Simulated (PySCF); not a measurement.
# Cl₃H₉MoP₃ (quartet): EPR parameters

What do calculations give for the EPR parameters of Cl₃H₉MoP₃ (quartet) (`[PH3]->[Mo](<-[PH3])(<-[PH3])([Cl])([Cl])[Cl]`)?

Programs: PySCF 2.14.0, with routines of our own; each step states its level. All values are computed. Atoms count from 0.

## Step 1: The starting structure

16 atoms, charge 0, multiplicity 4; geometry from: GFN2-xTB.

## Step 2: Geometry optimisation at PBE0-D3(BJ)/def2-SVP

What the job is given:

```
{"job": {"xc": "PBE0", "basis": "def2-SVP", "d3": "d3bj", "grid": 1, "maxiter": 30, "shake": 0.03, "kind": "geom"}, "charge": 0, "multiplicity": 4}
Mo     0.531260     0.388310     0.475430
Cl     0.373640     0.356020     2.849220
P      0.566310     0.647930    -1.965180
H     -0.063660     0.011070    -2.887770
H      1.817090     0.343430    -2.600670
H      0.469330     1.924160    -2.517020
Cl     2.890230     0.376300     0.345300
P     -1.885240     0.657530     0.611570
H     -2.540080     1.875730     0.413960
H     -2.547460     0.460650     1.890350
H     -2.891310    -0.120500    -0.047120
Cl     0.388800     2.858440     0.402570
P      0.585450    -1.903620     0.653050
H      1.876930    -2.495880     0.575560
H      0.007500    -2.941340    -0.063410
H      0.386850    -2.472160     1.930580
```

Launch:

```sh
$ OMP_NUM_THREADS=1 python heavy_run.py task.json out
```

One launch serves the whole session: the jobs run in the order shown.

Output:

```text
step   0  E = -2476.79599042  max force = 0.071146
step   1  E = -2476.82938642  max force = 0.022493
step   2  E = -2476.83237661  max force = 0.007771
step   3  E = -2476.83333017  max force = 0.003497
step   4  E = -2476.83356996  max force = 0.002042
step   5  E = -2476.83377754  max force = 0.001489
step   6  E = -2476.83384430  max force = 0.001395
step   7  E = -2476.83390604  max force = 0.000870
step   8  E = -2476.83393763  max force = 0.000339
step   9  E = -2476.83396376  max force = 0.000839
step  10  E = -2476.83404591  max force = 0.001903
step  11  E = -2476.83419942  max force = 0.005199
step  12  E = -2476.83445240  max force = 0.007395
step  13  E = -2476.83509142  max force = 0.010936
step  14  E = -2476.83644611  max force = 0.007424
step  15  E = -2476.83731652  max force = 0.002936
step  16  E = -2476.83760579  max force = 0.002293
step  17  E = -2476.83783081  max force = 0.001408
step  18  E = -2476.83808231  max force = 0.001177
step  19  E = -2476.83833152  max force = 0.001954
step  20  E = -2476.83883196  max force = 0.003020
step  21  E = -2476.83920218  max force = 0.003423
step  22  E = -2476.83955518  max force = 0.002120
step  23  E = -2476.83988013  max force = 0.002052
step  24  E = -2476.84001511  max force = 0.001819
step  25  E = -2476.84018480  max force = 0.001747
step  26  E = -2476.84029717  max force = 0.001228
step  27  E = -2476.84037291  max force = 0.001089
step  28  E = -2476.84042611  max force = 0.000828
step  29  E = -2476.84047658  max force = 0.000972
step  30  E = -2476.84051373  max force = 0.000546
optimisation not converged
```

Run time: 22 min. Hardware: 1 thread of Arm Neoverse V2, shared host; peak memory 1.1 GiB.

Step by step:

```csv
step,energy from step 0 (eV),largest force component (eV/Å)
0,0.0000,3.6585
1,-0.9088,1.1566
2,-0.9901,0.3996
3,-1.0161,0.1798
4,-1.0226,0.1050
5,-1.0282,0.0766
6,-1.0301,0.0717
7,-1.0317,0.0447
8,-1.0326,0.0174
9,-1.0333,0.0431
10,-1.0355,0.0979
11,-1.0397,0.2673
12,-1.0466,0.3803
13,-1.0640,0.5624
14,-1.1009,0.3818
15,-1.1245,0.1510
16,-1.1324,0.1179
17,-1.1385,0.0724
18,-1.1454,0.0605
19,-1.1522,0.1005
20,-1.1658,0.1553
21,-1.1759,0.1760
22,-1.1855,0.1090
23,-1.1943,0.1055
24,-1.1980,0.0935
25,-1.2026,0.0898
26,-1.2056,0.0631
27,-1.2077,0.0560
28,-1.2092,0.0426
29,-1.2105,0.0500
30,-1.2115,0.0281
```

Close pairs (by a distance rule), those that changed most:

```csv
bond,before (Å),after (Å),change (Å)
Mo0–P12,2.299,2.524,+0.224
P2–H3,1.286,1.419,+0.134
Mo0–Cl11,2.475,2.388,-0.087
Mo0–P7,2.435,2.517,+0.082
Mo0–P2,2.455,2.519,+0.064
P7–H9,1.453,1.413,-0.040
P12–H14,1.387,1.421,+0.034
Mo0–Cl6,2.363,2.391,+0.029
```

The next job starts from the end point, and lists it.

The optimisation stopped before it met its thresholds, so this geometry is not quite a stationary point, and what follows inherits that.

```csv
at the end point,value
"rotational constants (GHz, main isotopes)","0.635, 0.632, 0.507"
dipole moment (D),9.17
⟨S²⟩,3.768
```

## Step 3: EPR parameters: PBE0/pcH-1 Mo:dyall-v2z Cl:us-pcH-1 P:us-pcH-1, spin–orbit

What the job is given:

```
{"job": {"kind": "hepr", "xc": "PBE0", "basis": {"default": "pcH-1", "Mo": "dyall-v2z", "Cl": "us-pcH-1", "P": "us-pcH-1"}, "rel": "so"}, "charge": 0, "multiplicity": 4}
Mo     0.513494     0.532949     0.497537
Cl     0.291350     0.346064     2.872639
P      0.671597     0.654683    -2.013052
H     -0.447151     1.025204    -2.804294
H      1.102091    -0.464622    -2.774660
H      1.606338     1.615998    -2.460050
Cl     2.882442     0.307391     0.260377
P     -1.992560     0.680508     0.685226
H     -2.809467     1.023283    -0.425630
H     -2.421989     1.662301     1.606655
H     -2.739703    -0.431731     1.156915
Cl     0.275184     2.894827     0.234845
P      0.694857    -1.973742     0.728801
H      1.661379    -2.368356     1.681386
H      1.088028    -2.795261    -0.361591
H     -0.410250    -2.743425     1.181316
```

With the program's defaults for keys left out, this is: PBE0/pcH-1 Mo:dyall-v2z Cl:us-pcH-1 P:us-pcH-1 EPR parameters from three collinear SCF solutions, X2C with spin-orbit coupling, screened-nuclear two-electron part, Gaussian nuclei, gas phase.

Output:

```text
spin-free SCF
start: lowest of 5 solutions in x2c-SVPall, at 0.0000 0.0000 0.0000 0.0000 0.0000 Eh above it
final grid: 133768 points
cycle   1  E = -6464.3353681998  dE = -9.102e-01  |g| = 1.351e+00  |ddm| = 8.105e-01
cycle   2  E = -6464.3351318495  dE =  2.364e-04  |g| = 1.001e-01  |ddm| = 9.737e-02
cycle   3  E = -6464.3287734564  dE =  6.358e-03  |g| = 1.502e-01  |ddm| = 1.918e-01
cycle   4  E = -6464.3348349442  dE = -6.061e-03  |g| = 6.022e-02  |ddm| = 1.927e-01
cycle   5  E = -6464.3365320564  dE = -1.697e-03  |g| = 2.586e-03  |ddm| = 5.878e-02
cycle   6  E = -6464.3365348744  dE = -2.818e-06  |g| = 6.909e-04  |ddm| = 3.616e-03
cycle   7  E = -6464.3365351195  dE = -2.451e-07  |g| = 2.731e-04  |ddm| = 8.345e-04
cycle   8  E = -6464.3365351565  dE = -3.702e-08  |g| = 6.694e-05  |ddm| = 3.590e-04
cycle   9  E = -6464.3365351606  dE = -4.142e-09  |g| = 1.818e-05  |ddm| = 1.414e-04
converged SCF energy = -6464.3365351606
two-component SCF, magnetisation along principal axis 1
cycle   1  E = -6464.1177846341  dE = -6.464e+03  |FDS-SDF| = 4.836e+01
cycle   2  E = -6464.6000720958  dE = -4.823e-01  |FDS-SDF| = 1.796e-01
cycle   3  E = -6464.6003527946  dE = -2.807e-04  |FDS-SDF| = 7.024e-03
cycle   4  E = -6464.6003879926  dE = -3.520e-05  |FDS-SDF| = 4.842e-03
cycle   5  E = -6464.6003984307  dE = -1.044e-05  |FDS-SDF| = 3.390e-03
cycle   6  E = -6464.6004093483  dE = -1.092e-05  |FDS-SDF| = 2.181e-03
cycle   7  E = -6464.6004170799  dE = -7.732e-06  |FDS-SDF| = 6.961e-04
cycle   8  E = -6464.6004187215  dE = -1.642e-06  |FDS-SDF| = 3.043e-04
cycle   9  E = -6464.6004189591  dE = -2.376e-07  |FDS-SDF| = 1.892e-04
cycle  10  E = -6464.6004190464  dE = -8.730e-08  |FDS-SDF| = 7.668e-05
cycle  11  E = -6464.6004190552  dE = -8.862e-09  |FDS-SDF| = 3.446e-05
converged, E = -6464.6004190552
two-component SCF, magnetisation along principal axis 2
cycle   1  E = -6464.1177846342  dE = -6.464e+03  |FDS-SDF| = 4.836e+01
cycle   2  E = -6464.6000720870  dE = -4.823e-01  |FDS-SDF| = 1.796e-01
cycle   3  E = -6464.6003527610  dE = -2.807e-04  |FDS-SDF| = 7.024e-03
cycle   4  E = -6464.6003879365  dE = -3.518e-05  |FDS-SDF| = 4.841e-03
cycle   5  E = -6464.6003983649  dE = -1.043e-05  |FDS-SDF| = 3.389e-03
cycle   6  E = -6464.6004092702  dE = -1.091e-05  |FDS-SDF| = 2.180e-03
cycle   7  E = -6464.6004169907  dE = -7.721e-06  |FDS-SDF| = 6.958e-04
cycle   8  E = -6464.6004186296  dE = -1.639e-06  |FDS-SDF| = 3.042e-04
cycle   9  E = -6464.6004188670  dE = -2.374e-07  |FDS-SDF| = 1.893e-04
cycle  10  E = -6464.6004189547  dE = -8.772e-08  |FDS-SDF| = 7.679e-05
cycle  11  E = -6464.6004189636  dE = -8.914e-09  |FDS-SDF| = 3.459e-05
converged, E = -6464.6004189636
two-component SCF, magnetisation along principal axis 3
cycle   1  E = -6464.1177846343  dE = -6.464e+03  |FDS-SDF| = 4.836e+01
cycle   2  E = -6464.6000897976  dE = -4.823e-01  |FDS-SDF| = 1.796e-01
cycle   3  E = -6464.6003828129  dE = -2.930e-04  |FDS-SDF| = 7.230e-03
cycle   4  E = -6464.6004252097  dE = -4.240e-05  |FDS-SDF| = 5.035e-03
cycle   5  E = -6464.6004382908  dE = -1.308e-05  |FDS-SDF| = 3.609e-03
cycle   6  E = -6464.6004525346  dE = -1.424e-05  |FDS-SDF| = 2.396e-03
cycle   7  E = -6464.6004626353  dE = -1.010e-05  |FDS-SDF| = 7.561e-04
cycle   8  E = -6464.6004646198  dE = -1.984e-06  |FDS-SDF| = 3.245e-04
cycle   9  E = -6464.6004648836  dE = -2.638e-07  |FDS-SDF| = 2.004e-04
cycle  10  E = -6464.6004649771  dE = -9.348e-08  |FDS-SDF| = 8.181e-05
cycle  11  E = -6464.6004649877  dE = -1.056e-08  |FDS-SDF| = 3.842e-05
converged, E = -6464.6004649877

g tensor 1.99139 1.99378 1.99382   isotropic 1.99299

Hyperfine (MHz)
atom isotope      a_iso        A1        A2        A3
  0   95Mo       81.59      78.77      82.98      83.02
  1   35Cl        3.33      -8.15       7.70      10.43
  2    31P      -44.63     -49.69     -42.89     -41.32
  3     1H        2.08       0.30       0.53       5.42
  4     1H        2.27       0.48       0.71       5.61
  5     1H        9.67       7.80       7.99      13.22
  6   35Cl        3.36      -8.18       7.79      10.49
  7    31P      -44.40     -49.43     -42.70     -41.07
  8     1H        2.00       0.23       0.45       5.31
  9     1H        9.63       7.76       7.94      13.19
 10     1H        2.33       0.53       0.75       5.70
 11   35Cl        3.32      -8.33       7.75      10.52
 12    31P      -44.64     -49.62     -42.90     -41.39
 13     1H        9.40       7.53       7.72      12.95
 14     1H        2.00       0.23       0.46       5.30
 15     1H        2.05       0.26       0.49       5.38

Field gradients (au) and densities at the nuclei (bohr^-3)
atom        Vxx        Vyy        Vzz        centre      nuclear mean
  0 Mo    -0.1915    -0.2109     0.4024      89395.409      87975.575
  1 Cl    -0.5780    -0.6433     1.2213       3551.939       3547.861
  2 P      0.3762     0.5350    -0.9112       2358.364       2356.645
  3 H     -0.0817    -0.0887     0.1704          0.425          0.425
  4 H     -0.0812    -0.0881     0.1694          0.424          0.424
  5 H     -0.0824    -0.0912     0.1736          0.419          0.419
  6 Cl    -0.5748    -0.6426     1.2173       3551.937       3547.860
  7 P      0.3757     0.5366    -0.9124       2358.365       2356.647
  8 H     -0.0811    -0.0881     0.1692          0.424          0.424
  9 H     -0.0825    -0.0912     0.1737          0.419          0.419
 10 H     -0.0813    -0.0882     0.1695          0.424          0.424
 11 Cl    -0.5689    -0.6509     1.2198       3551.937       3547.860
 12 P      0.3748     0.5359    -0.9107       2358.369       2356.650
 13 H     -0.0825    -0.0912     0.1737          0.419          0.419
 14 H     -0.0812    -0.0881     0.1694          0.424          0.424
 15 H     -0.0813    -0.0881     0.1694          0.424          0.424
without picture change
  0 Mo                           0.4416                    173370.129
```

It took 30 min on 1 thread of Arm Neoverse V2, shared host; peak memory 2.9 GiB.

From this job:

```csv
quantity,value
g(iso),1.9930
```

Mulliken spin populations:

Mo0 2.84; Cl1 0.11; P2 -0.08; H3 0.00; H4 0.00; H5 0.02; Cl6 0.11; P7 -0.08; H8 0.00; H9 0.02; H10 0.00; Cl11 0.11; P12 -0.08; H13 0.02; H14 0.00; H15 0.00

## Step 4: What came out

```
                                                                   quantity                                           value
                                       rotational constants (main isotopes)                            0.63, 0.63, 0.51 GHz
g(iso) (step 3, PBE0/pcH-1 Mo:dyall-v2z Cl:us-pcH-1 P:us-pcH-1, spin–orbit)                                          1.9930
a(iso) (step 3, PBE0/pcH-1 Mo:dyall-v2z Cl:us-pcH-1 P:us-pcH-1, spin–orbit)  95Mo Mo0 81.6, 31P P12 -44.6, 31P P2 -44.6 MHz
```

The start was shaken at random, so part of the energy gained undoes that. Over 30 steps the energy fell by 1.212 eV; of the close pairs, Mo0–P12 changed most, 2.299 to 2.524 Å.
